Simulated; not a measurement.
# Reference phase of Ru, 2 atoms

Aim: the perfect cell at several levels of theory (PBEsol, HSE06 and r²SCAN), as the reference that defects and stacks are counted from.

All numbers are computed with an electronic-structure code (PAW, plane waves).

## Step 1: Starting point

2 atoms (2 Ru); a = 2.691 Å, b = 2.691 Å, c = 4.250 Å, α = 90.00°, β = 90.00°, γ = 120.00°.

Plan of the steps: (2) PBEsol single point at a 13×13×7 mesh, on 1 × NVIDIA GB300 with 8 threads of Arm Neoverse-V2; (3) HSE06 single point at a 13×13×7 mesh, on 1 × NVIDIA GB300 with 8 threads of Arm Neoverse-V2; (4) r²SCAN single point at a 13×13×7 mesh, on 1 × NVIDIA GB300 with 8 threads of Arm Neoverse-V2.

As a file:

```xyz
2
Lattice="2.6914 0.0000 0.0000 -1.3457 2.3308 0.0000 0.0000 0.0000 4.2498" Properties=species:S:1:pos:R:3 pbc="T T T"
Ru    0.0000    1.5539    1.0625
Ru    1.3457    0.7769    3.1874
```

## Step 2: PBEsol on the given atoms

Contents of in.yaml:

```yaml
crystal:
  lattice:
    - [2.691413, 0.000000, 0.000000]
    - [-1.345706, 2.330832, 0.000000]
    - [0.000000, 0.000000, 4.249837]
  atoms:
    - { symbol: Ru, position: [0.333333, 0.666667, 0.250000] }
    - { symbol: Ru, position: [0.666667, 0.333333, 0.750000] }
kpoints:
  mp_grid: { grid: [13, 13, 7] }
hamiltonian:
  xc: pbesol
scf:
  occupations: { method: fermi_dirac, width: 0.1 }
output:
  forces: true
  eigenvalues: true
  stress: true
  populations: true
```

The log of this run was not kept. Its report gave:

| item | value |
| --- | --- |
| plane waves | 537 |
| k points | 84 |
| bands | 20 |
| electrons | 32 |
| SCF iterations | 6 |
| free energy (eV) | -11633.0282 |
| E at zero smearing (eV) | -11632.9999 |
| Fermi energy (eV) | 23.944 |
| largest force (eV/Å) | 0.000 on atom 1 |
| pressure (GPa) | -0.01 |

It took 1.6 s on 1 × NVIDIA GB300 with 8 threads of Arm Neoverse-V2, shared host; peak host memory 1.4 GiB.

Some levels are filled in part, so no gap can be read from this run.

## Step 3: Single point with HSE06

in.yaml: that of step 2 with these lines changed.

```diff
@@ -11,3 +11,3 @@
 hamiltonian:
-  xc: pbesol
+  xc: hse06
 scf:
@@ -17,3 +17,2 @@
   eigenvalues: true
-  stress: true
   populations: true
```

From the report of the run (the log itself wasn't saved):

| item | value |
| --- | --- |
| plane waves | 537 |
| k points | 84 |
| bands | 20 |
| electrons | 32 |
| SCF iterations | 16 |
| outer exchange loops | 2 |
| free energy (eV) | -11760.6153 |
| E at zero smearing (eV) | -11760.5923 |
| Fermi energy (eV) | 23.789 |
| largest force (eV/Å) | 0.000 on atom 1 |

It took 8.9 s on 1 × NVIDIA GB300 with 8 threads of Arm Neoverse-V2, shared host; peak host memory 2.5 GiB.

Filled bands differ in number between k points, as in a metal.

Levels at the Fermi energy are partly filled, so no gap is read here.

## Step 4: r²SCAN on the same atoms

in.yaml: that of step 3 with these lines changed.

```diff
@@ -11,3 +11,3 @@
 hamiltonian:
-  xc: hse06
+  xc: r2scan
 scf:
```

From the report of the run (the log itself wasn't saved):

| item | value |
| --- | --- |
| plane waves | 687 |
| k points | 84 |
| bands | 20 |
| electrons | 32 |
| SCF iterations | 6 |
| free energy (eV) | -11781.4253 |
| E at zero smearing (eV) | -11781.3979 |
| Fermi energy (eV) | 23.961 |
| largest force (eV/Å) | 0.000 on atom 1 |

Wall time 2.2 s (1 × NVIDIA GB300 with 8 threads of Arm Neoverse-V2, shared host); peak host memory 1.6 GiB.

Levels at the Fermi energy are partly filled, so no gap is read here.

## Step 5: What came out

| level | time | energy (eV/atom) | pressure (GPa) |
| --- | --- | --- | --- |
| PBEsol | 1.6 s (GPU) | -5816.4999 | -0.01 |
| HSE06 | 8.9 s (GPU) | -5880.2961 | - |
| r²SCAN | 2.2 s (GPU) | -5890.6989 | - |

**In words.** No level run gives a gap: levels at the Fermi energy are partly filled.
